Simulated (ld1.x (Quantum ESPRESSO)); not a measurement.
# An ultrasoft potential for phosphorus, from input to tests

Aim: build the potential from the settings below, then test how well it stands in for the atom: other configurations, scattering, ghost states and the plane-wave cutoff that it needs.

Program: ld1.x (Quantum ESPRESSO) 7.5. Reference atom: PBE, scalar-relativistic, spherical and spin-unpolarised. All values are calculated.

## (1) The atom and the settings

Typed settings, in words:

```json
{
  "element": "phosphorus (P, Z = 15)",
  "type": "ultrasoft",
  "frozen core": "[He]",
  "valence charge": "13",
  "reference configuration": "2s2 2p6 3s2 3p3",
  "partial waves": "2s (bound): rcut 0.75, rcutus 1.00 bohr; 3s (bound): rcut 0.75, rcutus 1.00 bohr; 2p (bound): rcut 0.75, rcutus 1.00 bohr; 3p (bound): rcut 0.75, rcutus 1.00 bohr; 3d channel at 0.05 Ry: rcut 1.05, rcutus 1.25 bohr",
  "local potential": "all-electron potential smoothed inside 0.80 bohr (lloc = -2)",
  "core correction": "a·sin(br)/r model core inside 0.45 bohr",
  "augmentation charge": "PSQ, radius 0.55 bohr"
}
```

An earlier all-electron run gives the scale for the radii.

All-electron outer shells of the reference configuration (PBE, scalar-relativistic, ld1.x):

```csv
shell,level (eV),outermost node (bohr),outermost maximum (bohr)
1s,-2084.17,–,0.07
2s,-173.99,0.14,0.42
2p,-124.49,–,0.36
3s,-13.97,0.65,1.58
3p,-5.51,0.64,1.83
```

## (2) Generation

Input file P.in:

```
 &input
   title='P', zed=15., rel=1, dft='PBE', iswitch=3,
   config='[Ne] 3s2 3p3 3d-2',
   nld=3, rlderiv=1.35, eminld=-15.0, emaxld=5.0, deld=0.04
 /
 &inputp
   pseudotype=3, tm=.true., lloc=-2, rcloc=0.80,
   nlcc=.true., rcore=0.45,
   which_augfun='PSQ', rmatch_augfun=0.55,
   file_pseudopw='P.UPF', file_wfcaegen='ae.wfc', file_wfcncgen='nc.wfc', file_beta='beta', file_chi='chi', file_wfcusgen='us.wfc'
 /
5
2S  1  0   2.00   0.00  0.75  1.00  0.0
3S  2  0   2.00   0.00  0.75  1.00  0.0
2P  2  1   6.00   0.00  0.75  1.00  0.0
3P  3  1   3.00   0.00  0.75  1.00  0.0
3D  3  2  -2.00   0.05  1.05  1.25  0.0
 &test
   configts(1)='2s2 2p6 3s2 3p3'
 /
```

On the command line:

```
$ ld1.x < P.in > P.out
```

The output, P.out (without the banner and most projector matrices):

```text
     Program LD1 v.7.5

     !!!!!!!!!!!!!!!!!!! WARNING !!!!!!!!!!!!!!!!!!!!!!!
     Message from routine ld1_readin:
     US requires at least two energies per channel 3D
     !!!!!!!!!!!!!!!!!!!!!!!!!!!!!!!!!!!!!!!!!!!!!!!!!!!
     --------------------------- All-electron run ----------------------------

     P
     scalar relativistic calculation

     atomic number is 15.00
     dft =PBE   lsd =0 sic =0 latt =0  beta=0.20 tr2=1.0E-14
     Exchange-correlation= PBE
                           (   1   4   3   4   0   0   0)
     mesh =1147 r(mesh) = 101.18493 a.u. xmin = -7.00 dx = 0.01250
     1 Ry =  13.60569312 eV, c = 137.03599908

     n l     nl                  e(Ry)          e(Ha)          e(eV)
     1 0     1S 1( 2.00)      -153.1838       -76.5919     -2084.1715
     2 0     2S 1( 2.00)       -12.7881        -6.3941      -173.9915
     2 1     2P 1( 6.00)        -9.1501        -4.5751      -124.4937
     3 0     3S 1( 2.00)        -1.0267        -0.5134       -13.9693
     3 1     3P 1( 3.00)        -0.4047        -0.2024        -5.5068

     final scf error:  5.1E-15 reached in  24 iterations

     Etot =    -683.805637 Ry,    -341.902819 Ha,   -9303.649656 eV

     Ekin =     685.944791 Ry,     342.972395 Ha,    9332.754320 eV
     Encl =   -1630.856241 Ry,    -815.428120 Ha,  -22188.929539 eV
     Eh   =     307.091979 Ry,     153.545990 Ha,    4178.199232 eV
     Exc  =     -45.986166 Ry,     -22.993083 Ha,    -625.673668 eV

     normalization and overlap integrals

     s(1S/1S) =  1.000000  <r> =   0.1036  <r2> =    0.0144  r(max) =   0.0675
     s(2S/2S) =  1.000000  <r> =   0.5197  <r2> =    0.3221  r(max) =   0.4187
     s(2P/2P) =  1.000000  <r> =   0.4853  <r2> =    0.2957  r(max) =   0.3559
     s(3S/3S) =  1.000000  <r> =   1.8959  <r2> =    4.1855  r(max) =   1.5753
     s(3P/3P) =  1.000000  <r> =   2.3728  <r2> =    6.7870  r(max) =   1.8302

     ------------------------ End of All-electron run ------------------------

     --------------------- Generating US pseudopotential ---------------------

      Generating local potential from pseudized AE potential:
      Matching radius rcloc =   0.8000
      Enforcing V''(0)=0 (lloc=-2)

      Local pseudo, rcloc= 0.792 Estimated cut-off energy=    48.28 Ry

      Computing core charge for nlcc:

       r > 0.45 : true rho core
       r < 0.45 : rho core = a sin(br)/r    a=   0.12  b=   6.37

      Integrated core pseudo-charge :   0.01
      Wfc-us  2S rcutus= 0.992  Estimated cut-off energy=    55.18 Ry
      Wfc-us  3S rcutus= 0.992  Estimated cut-off energy=   116.53 Ry
      Wfc-us  2P rcutus= 0.992  Estimated cut-off energy=    85.81 Ry
      Wfc-us  3P rcutus= 0.992  Estimated cut-off energy=   166.99 Ry
      Wfc-us  3D rcutus= 1.242  Estimated cut-off energy=    68.09 Ry

     Q pseudized with Bessel functions
     Expected ecutrho=    1193.9636 due to l1=  2   l2=  2

     ------------------- End of pseudopotential generation -------------------

     [... the all-electron block is printed once more ...]


     Computing logarithmic derivative in   1.34746

       Warning: n=2, l=1 expected 0 nodes, found 1
       Setting wfc to zero for this iteration
       (This warning will only be printed once per wavefunction)

     Computing logarithmic derivative in   1.34746
     Computing the partial wave expansion
     R is outside the sphere for l=    0 j= 0.00
     R is outside the sphere for l=    0 j= 0.00
     R is outside the sphere for l=    1 j= 0.00
     R is outside the sphere for l=    1 j= 0.00
     R is outside the sphere for l=    2 j= 0.00

     ---------------------- Testing the pseudopotential ----------------------

     P
     scalar relativistic calculation

     atomic number is 15.00   valence charge is 13.00
     dft =PBE   lsd =0 sic =0 latt =0  beta=0.20 tr2=1.0E-14
     mesh =1147 r(mesh) = 101.18493 xmin = -7.00 dx = 0.01250

     n l     nl             e AE (Ry)        e PS (Ry)    De AE-PS (Ry)
     1 0     2S   1( 2.00)      -12.78814      -12.78776       -0.00038
     2 1     2P   1( 6.00)       -9.15012       -9.14970       -0.00042
     2 0     3S   1( 2.00)       -1.02672       -1.02668       -0.00004
     3 1     3P   1( 3.00)       -0.40475       -0.40471       -0.00004

     eps = 6.6E-15  iter =  7

     Etot =    -683.805637 Ry,    -341.902819 Ha,   -9303.649656 eV
     Etotps =  -250.987406 Ry,    -125.493703 Ha,   -3414.857624 eV

     Ekin =      83.685386 Ry,      41.842693 Ha,    1138.597676 eV
     Encl =    -455.788542 Ry,    -227.894271 Ha,   -6201.319038 eV
     Ehrt =     174.968534 Ry,      87.484267 Ha,    2380.568179 eV
     Ecxc =     -25.903739 Ry,     -12.951869 Ha,    -352.438320 eV
     (Ecc =      -0.006081 Ry,      -0.003040 Ha,      -0.082730 eV)
     Epseu=     -27.949044 Ry,     -13.974522 Ha,    -380.266120 eV

     ---------------------- End of pseudopotential test ----------------------
```

Run time: 3.7 s. Hardware: 1 thread of Neoverse-V1, shared host. (Generation and the later configuration tests together.)

Partial waves on a coarse radial grid (AE all-electron, PS pseudo):

```csv
r (bohr),3p AE,3p PS
0.062,0.0659,0.0472
0.125,0.1714,0.1793
0.188,0.2513,0.3621
0.250,0.2909,0.5458
0.312,0.2942,0.6883
0.375,0.2680,0.7568
0.438,0.2205,0.7338
0.500,0.1601,0.6291
0.562,0.0917,0.4671
0.625,0.0182,0.2775
0.688,-0.0559,0.0948
0.750,-0.1274,-0.0564
0.812,-0.1957,-0.1716
0.875,-0.2611,-0.2567
0.938,-0.3215,-0.3214
1.000,-0.3761,-0.3761
1.062,-0.4256,-0.4256
1.125,-0.4708,-0.4708
1.188,-0.5111,-0.5111
1.250,-0.5459,-0.5459
1.312,-0.5762,-0.5762
1.375,-0.6024,-0.6024
1.438,-0.6242,-0.6242
1.500,-0.6417,-0.6417
1.562,-0.6556,-0.6556
1.625,-0.6662,-0.6662
```

## (3) Testing the new file in other configurations

Input file P.test.in:

```
 &input
   title='P', zed=15., rel=1, dft='PBE', iswitch=2,
   config='[Ne] 3s2 3p3 3d-2'
 /
 &test
   file_pseudo='P.UPF', nconf=8,
   configts(1)='2s2 2p6 3s2 3p3',
   configts(2)='2s2 2p6 3s2 3p2',
   configts(3)='2s2 2p6 3s2 3p1',
   configts(4)='2s2 2p6 3s2 3p0',
   configts(5)='2s2 2p6 3s2 3p3.3',
   configts(6)='2s2 2p6 3s0 3p5',
   configts(7)='2s2 2p6 3s1 3p3',
   configts(8)='2s1 2p6 3s2 3p3'
 /
```

On the command line:

```
$ ld1.x < P.test.in > P.test.out
```

P.test.out, the pseudopotential blocks, each with the warnings that came before it:

```text
     Warning: n=2, l=1 expected 0 nodes, found 1
     ---------------------- Testing the pseudopotential ----------------------

     P
     scalar relativistic calculation

     atomic number is 15.00   valence charge is 13.00
     dft =PBE   lsd =0 sic =0 latt =0  beta=0.20 tr2=1.0E-14
     mesh =1147 r(mesh) = 101.18493 xmin = -7.00 dx = 0.01250

     n l     nl             e AE (Ry)        e PS (Ry)    De AE-PS (Ry)
     1 0     2S   1( 2.00)      -12.78814      -12.78776       -0.00038
     2 1     2P   1( 6.00)       -9.15012       -9.14970       -0.00042
     2 0     3S   1( 2.00)       -1.02672       -1.02668       -0.00004
     3 1     3P   1( 3.00)       -0.40475       -0.40471       -0.00004

     eps = 6.6E-15  iter =  7

     Etot =    -683.805637 Ry,    -341.902819 Ha,   -9303.649656 eV
     Etotps =  -250.987406 Ry,    -125.493703 Ha,   -3414.857624 eV

     Ekin =      83.685386 Ry,      41.842693 Ha,    1138.597676 eV
     Encl =    -455.788542 Ry,    -227.894271 Ha,   -6201.319038 eV
     Ehrt =     174.968534 Ry,      87.484267 Ha,    2380.568179 eV
     Ecxc =     -25.903739 Ry,     -12.951869 Ha,    -352.438320 eV
     (Ecc =      -0.006081 Ry,      -0.003040 Ha,      -0.082730 eV)
     Epseu=     -27.949044 Ry,     -13.974522 Ha,    -380.266121 eV

     ---------------------- End of pseudopotential test ----------------------

     BEWARE! Errors in PS-KS equations
     Warning: n=1, l=0 expected 0 nodes, found 1
     Warning: n=2, l=0 expected 1 nodes, found 2
     Warning: n=3, l=1 expected 1 nodes, found 2
     ---------------------- Testing the pseudopotential ----------------------

     P
     [...]
     n l     nl             e AE (Ry)        e PS (Ry)    De AE-PS (Ry)
     1 0     2S   1( 2.00)      -13.56972      -17.65548        4.08576  !
     2 1     2P   1( 6.00)       -9.93320       -9.93320        0.00000
     2 0     3S   1( 2.00)       -1.71157       -1.71311        0.00154
     3 1     3P   1( 2.00)       -1.04479       -1.04629        0.00150

     eps = 6.0E-25  iter =  6

     Etot =    -683.090526 Ry,    -341.545263 Ha,   -9293.920070 eV
     Etotps =  -100.435024 Ry,     -50.217512 Ha,   -1366.488110 eV
     dEtot_ae =       0.715111 Ry
     dEtot_ps =     150.552382 Ry,   Delta E=    -149.837271 Ry

     [...]
     ---------------------- End of pseudopotential test ----------------------

     BEWARE! Errors in PS-KS equations
     ---------------------- Testing the pseudopotential ----------------------

     P
     [...]
     n l     nl             e AE (Ry)        e PS (Ry)    De AE-PS (Ry)
     1 0     2S   1( 2.00)      -14.51792      -18.69250        4.17459  !
     2 1     2P   1( 6.00)      -10.88440      -10.88440        0.00000
     2 0     3S   1( 2.00)       -2.49572       -2.50014        0.00441
     3 1     3P   1( 1.00)       -1.78418       -1.78905        0.00487

     eps = 3.7E-25  iter =  6

     Etot =    -681.683247 Ry,    -340.841624 Ha,   -9274.773072 eV
     Etotps =  -109.486785 Ry,     -54.743392 Ha,   -1489.643595 eV
     dEtot_ae =       2.122390 Ry
     dEtot_ps =     141.500621 Ry,   Delta E=    -139.378231 Ry

     [...]
     ---------------------- End of pseudopotential test ----------------------

     BEWARE! Errors in PS-KS equations
     ---------------------- Testing the pseudopotential ----------------------

     P
     [...]
     n l     nl             e AE (Ry)        e PS (Ry)    De AE-PS (Ry)
     1 0     2S   1( 2.00)      -15.61064      -19.81451        4.20388  !
     2 1     2P   1( 6.00)      -11.98189      -11.98189        0.00000
     2 0     3S   1( 2.00)       -3.35247       -3.36129        0.00882  !
     3 1     3P   1( 0.00)       -2.59815       -2.59815        0.00000

     eps = 2.7E-24  iter =  6

     Etot =    -679.497469 Ry,    -339.748735 Ha,   -9245.034047 eV
     Etotps =  -118.249012 Ry,     -59.124506 Ha,   -1608.859774 eV
     dEtot_ae =       4.308168 Ry
     dEtot_ps =     132.738394 Ry,   Delta E=    -128.430226 Ry

     [...]
     ---------------------- End of pseudopotential test ----------------------

     BEWARE! Errors in PS-KS equations
     ---------------------- Testing the pseudopotential ----------------------

     P
     [...]
     n l     nl             e AE (Ry)        e PS (Ry)    De AE-PS (Ry)
     1 0     2S   1( 2.00)      -12.59243      -12.58887       -0.00356
     2 1     2P   1( 6.00)       -8.95421       -8.94976       -0.00445
     2 0     3S   1( 2.00)       -0.84720       -0.25376       -0.59343  !
     3 1     3P   1( 3.30)       -0.23793       -0.02131       -0.21662  !

     eps = 8.5E-15  iter = 65

     Etot =    -683.901688 Ry,    -341.950844 Ha,   -9304.956491 eV
     Etotps =   -79.460244 Ry,     -39.730122 Ha,   -1081.111694 eV
     dEtot_ae =      -0.096051 Ry
     dEtot_ps =     171.527162 Ry,   Delta E=    -171.623213 Ry

     [...]
     ---------------------- End of pseudopotential test ----------------------

     Warning: convergence not achieved
     ---------------------- Testing the pseudopotential ----------------------

     P
     [...]
     n l     nl             e AE (Ry)        e PS (Ry)    De AE-PS (Ry)
     1 0     2S   1( 2.00)      -13.00747      -13.00158       -0.00590  !
     2 1     2P   1( 6.00)       -9.36763       -9.35781       -0.00982  !
     2 0     3S   1( 0.00)       -1.12597       -1.12436       -0.00161
     3 1     3P   1( 5.00)       -0.48451       -0.48262       -0.00189

     eps = 1.1E-04  iter =201

     Etot =    -682.541430 Ry,    -341.270715 Ha,   -9286.449244 eV
     Etotps =  -249.636182 Ry,    -124.818091 Ha,   -3396.473283 eV
     dEtot_ae =       1.264207 Ry
     dEtot_ps =       1.351224 Ry,   Delta E=      -0.087017 Ry

     [...]
     ---------------------- End of pseudopotential test ----------------------

     BEWARE! Errors in PS-KS equations
     ---------------------- Testing the pseudopotential ----------------------

     P
     [...]
     n l     nl             e AE (Ry)        e PS (Ry)    De AE-PS (Ry)
     1 0     2S   1( 2.00)      -13.67887      -17.79487        4.11600  !
     2 1     2P   1( 6.00)      -10.04133      -10.04133        0.00000
     2 0     3S   1( 1.00)       -1.76236       -1.76373        0.00137
     3 1     3P   1( 3.00)       -1.08858       -1.08962        0.00104

     eps = 1.9E-25  iter =  6

     Etot =    -682.420191 Ry,    -341.210095 Ha,   -9284.799698 eV
     Etotps =  -100.876369 Ry,     -50.438184 Ha,   -1372.492920 eV
     dEtot_ae =       1.385446 Ry
     dEtot_ps =     150.111037 Ry,   Delta E=    -148.725591 Ry

     [...]
     ---------------------- End of pseudopotential test ----------------------

     BEWARE! Errors in PS-KS equations
     ---------------------- Testing the pseudopotential ----------------------

     P
     [...]
     n l     nl             e AE (Ry)        e PS (Ry)    De AE-PS (Ry)
     1 0     2S   1( 1.00)      -14.97309      -19.36813        4.39504  !
     2 1     2P   1( 6.00)      -11.41179      -11.41179        0.00000
     2 0     3S   1( 2.00)       -1.94309       -1.97763        0.03454  !
     3 1     3P   1( 3.00)       -1.21730       -0.37699       -0.84031  !

     eps = 4.8E-15  iter = 16

     Etot =    -669.946878 Ry,    -334.973439 Ha,   -9115.091633 eV
     Etotps =   -92.931173 Ry,     -46.465586 Ha,   -1264.393015 eV
     dEtot_ae =      13.858759 Ry
     dEtot_ps =     158.056233 Ry,   Delta E=    -144.197474 Ry

     [...]
     ---------------------- End of pseudopotential test ----------------------
```

7 tests gave no usable energy difference (2s2 2p6 3s2 3p2; 2s2 2p6 3s2 3p1; 2s2 2p6 3s2 3p0; 2s2 2p6 3s2 3p3.3; others).

## (4) Logarithmic derivatives

Taken from the files of the generation run. The phase is arctan(r·u′/u) with u = r·R, unwrapped, with energies in Ry. A pole is an energy at which the radial function vanishes at the test radius. The pseudo phase is shifted by a multiple of π to meet the all-electron one at the reference energy. Levels narrower than the energy grid can be missing from the poles. The last column is the largest difference on the grid between −1 and +1 Ry.

```tsv
channel	radius (bohr)	reference (Ry)	poles AE	poles PS	window around the reference with phases within 0.05 rad (Ry)	largest difference near zero (rad)
s	1.35	-1.03	-12.62	-12.62	the whole range	0.000
p	1.35	-0.40	-8.96	-8.96	the whole range	0.000
d	1.35	0.05	none	none	the whole range	0.000
```

Phases (rad) along the scan:

```csv
E (Ry),s AE,s PS,p AE,p PS
-15.00,1.327,1.327,1.358,1.358
-14.04,1.287,1.287,1.347,1.347
-13.08,0.862,0.863,1.335,1.335
-12.12,-1.716,-1.716,1.317,1.317
-11.16,-1.777,-1.777,1.291,1.291
-10.20,-1.806,-1.806,1.226,1.226
-9.24,-1.830,-1.830,-0.896,-0.893
-8.28,-1.854,-1.854,-1.753,-1.753
-7.32,-1.882,-1.882,-1.814,-1.814
-6.36,-1.915,-1.915,-1.852,-1.852
-5.40,-1.956,-1.956,-1.888,-1.888
-4.44,-2.012,-2.012,-1.929,-1.929
-3.48,-2.090,-2.090,-1.981,-1.981
-2.52,-2.210,-2.210,-2.051,-2.051
-1.56,-2.408,-2.408,-2.156,-2.156
-0.60,-2.759,-2.759,-2.327,-2.327
0.36,-3.308,-3.308,-2.631,-2.631
1.32,-3.838,-3.839,-3.155,-3.155
2.28,-4.165,-4.167,-3.744,-3.744
3.24,-4.351,-4.353,-4.127,-4.126
4.20,-4.465,-4.467,-4.338,-4.338
```

## (5) Plane-wave convergence, by spherical Bessel functions

This step uses the generator's waves and projectors in a separate script. Basis: spherical Bessel functions vanishing at 20 bohr, q² up to the cutoff; potential fixed at the reference.

All-electron valence levels (Ry): 2s -12.7881, 3s -1.0267, 2p -9.1501, 3p -0.4047. The lowest levels of each channel (Ry) by cutoff; the last column sums, over occupied levels, occupation times the distance from the level at 400 Ry. A positive value at high cutoff is not a bound level.

```csv
cutoff (Ry),s #1,s #2,p #1,p #2,d #1,f #1,Σ f·Δε (mRy)
8,-9.9169,-0.4639,-3.5366,-0.0350,0.0641,0.1143,41658.5
18,-12.1820,-0.7225,-7.3181,-0.1433,0.0638,0.1143,13597.5
30,-12.6489,-0.8147,-8.6653,-0.2092,0.0637,0.1143,4198.0
50,-12.7822,-0.9098,-9.0856,-0.2483,0.0636,0.1143,1102.5
80,-12.7873,-1.0047,-9.1478,-0.2899,0.0636,0.1143,404.5
120,-12.7881,-1.0259,-9.1495,-0.3896,0.0636,0.1143,51.0
160,-12.7881,-1.0265,-9.1500,-0.4024,0.0636,0.1143,8.2
180,-12.7881,-1.0267,-9.1500,-0.4029,0.0636,0.1143,6.3
230,-12.7882,-1.0267,-9.1501,-0.4045,0.0636,0.1143,1.0
300,-12.7882,-1.0268,-9.1501,-0.4047,0.0636,0.1143,0.4
400,-12.7882,-1.0268,-9.1501,-0.4047,0.0636,0.1143,0.0
```

The sum stays within 10 mRy from 160 Ry and within 1 mRy from 230 Ry. The sum leaves out empty levels, which can need more. Ghost test: no level below the all-electron spectrum of its channel (s, p, d, f tested).

## (6) Summary of results

| quantity | value |
| --- | --- |
| cutoffs for 10 and 1 mRy, occupied levels | 160 Ry and 230 Ry |
| bound ghosts | none found |
| configuration tests | no usable energy difference |
| largest phase difference near zero energy, channels read | 0.000 rad |
| lowest eigenvalue of the overlap (Bessel basis) | 0.116 (s) |
| density cutoff estimated by the generator | 1194 Ry |

**Reading.** Of the tests 7 gave no usable energy difference, which is a warning in itself. The potential is very hard: the looser tolerance needs 160 Ry. The slowest occupied level is 3p: taken alone it needs 200 Ry to come within 1 mRy, against 110 Ry for 3s. It is free of bound ghosts as far as tested. Near zero energy the phases of the channels with partial waves agree within 0.001 rad. All of this concerns the isolated atom, not yet a solid.
